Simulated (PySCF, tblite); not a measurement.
**C5H8BFO: geometry, infrared bands and NMR shifts**

Wanted: the infrared bands and NMR shifts of C5H8BFO (`C=COB/C=C/CF`), by calculation.

Programs: tblite 0.8.0 and PySCF 2.14.0, with density-fitted response routines of our own. Each step states its level of theory. These are calculated values for one molecule in the gas phase, unless marked as measured. Atoms are numbered from 0 throughout.

## 1. The molecule as given

16 atoms, charge 0, multiplicity 1; geometry from: force field or distance geometry start.

Bonds of the start (Å): C0–C1 1.34, C1–O2 1.38, O2–B3 1.50, B3–C4 1.57, C4–C5 1.34, C5–C6 1.49, C6–F7 1.38, C0–H8 1.08, C0–H9 1.08, C1–H10 1.08, B3–H11 1.17, C4–H12 1.08, C5–H13 1.09, C6–H14 1.10, C6–H15 1.12.

## 2. Relaxing the molecule with GFN2-xTB

Job settings and geometry (Å):

```
{"job": {"kind": "relax", "xc": "GFN2-xTB", "basis": "xTB"}, "charge": 0, "multiplicity": 1}
C      4.017100    -0.321300    -0.086300
C      2.887000     0.375300     0.099700
O      1.666000    -0.273700     0.033100
B      0.379800     0.469600     0.232300
C     -0.982100    -0.308700     0.147200
C     -2.155700     0.317500     0.320900
C     -3.443500    -0.428400     0.219800
F     -4.496900     0.432500     0.455900
H      4.975000     0.171400    -0.023400
H      3.965100    -1.378500    -0.302000
H      2.950300     1.429100     0.328100
H      0.387200     1.616900     0.485700
H     -0.962500    -1.368100    -0.074800
H     -2.172100     1.381200     0.545800
H     -3.551100    -0.862800    -0.788800
H     -3.471500    -1.242900     0.992400
```

The run is started by

```console
> OMP_NUM_THREADS=1 python probes_run.py task.json out
```

One launch serves the whole session: the jobs run in the order shown.

**Question.** This job is followed by: GFN2-xTB harmonic vibrations, gas phase; GIAO PBE0/pcSseg-1 NMR shielding, non-relativistic, gas phase. What will the session give for the following? strongest single infrared mode (GFN2-xTB); zero-point energy (GFN2-xTB); 13C shifts against TMS (PBE0/pcSseg-1); 1H shifts against TMS (PBE0/pcSseg-1, means over atoms taken as alike); 17O shifts against H2O (PBE0/pcSseg-1); 11B shifts against BF3·OEt2 (PBE0/pcSseg-1); 19F shifts against CFCl3 (PBE0/pcSseg-1).

The runs gave:

| quantity | value |
| --- | --- |
| strongest single infrared mode (GFN2-xTB) | 1319 cm⁻¹, 321 km/mol |
| zero-point energy (GFN2-xTB) | 74.8 kcal/mol |
| 13C shifts against TMS (PBE0/pcSseg-1) | 171.6, 159.3, 136.7, 105.4, 87.7 ppm |
| 1H shifts against TMS (PBE0/pcSseg-1, means over atoms taken as alike) | 7.30, 7.10, 6.16, 5.64, 5.26, 5.25, 4.81 ppm |
| 17O shifts against H2O (PBE0/pcSseg-1) | 256.7 ppm |
| 11B shifts against BF3·OEt2 (PBE0/pcSseg-1) | 40.5 ppm |
| 19F shifts against CFCl3 (PBE0/pcSseg-1) | -252.8 ppm |

In words: Relaxing lowered the energy by 0.459 eV in 52 steps; the close pair that moved most is O2–B3, from 1.499 to 1.341 Å. The lowest mode is imaginary (32i cm⁻¹), so the xTB geometry is not a minimum. The strongest single mode, at 1319 cm⁻¹, is spread over several atoms, H15, H14, B3, C6 among them. GFN2-xTB is a fitted tight-binding method: band positions and strengths are rough. Its intensities can rank the bands wrongly. At PBE0/pcSseg-1: Shielding is most anisotropic at O2 (span 396 ppm, paramagnetic term -319 ppm).

Wall time with 16 atoms in the input: PBE0/pcSseg-1 NMR shielding in PySCF, 68 s, on one thread of Intel Xeon at 2.5 GHz. Time covers all that its run computed. The hosts were shared with other jobs, which can slow a run.
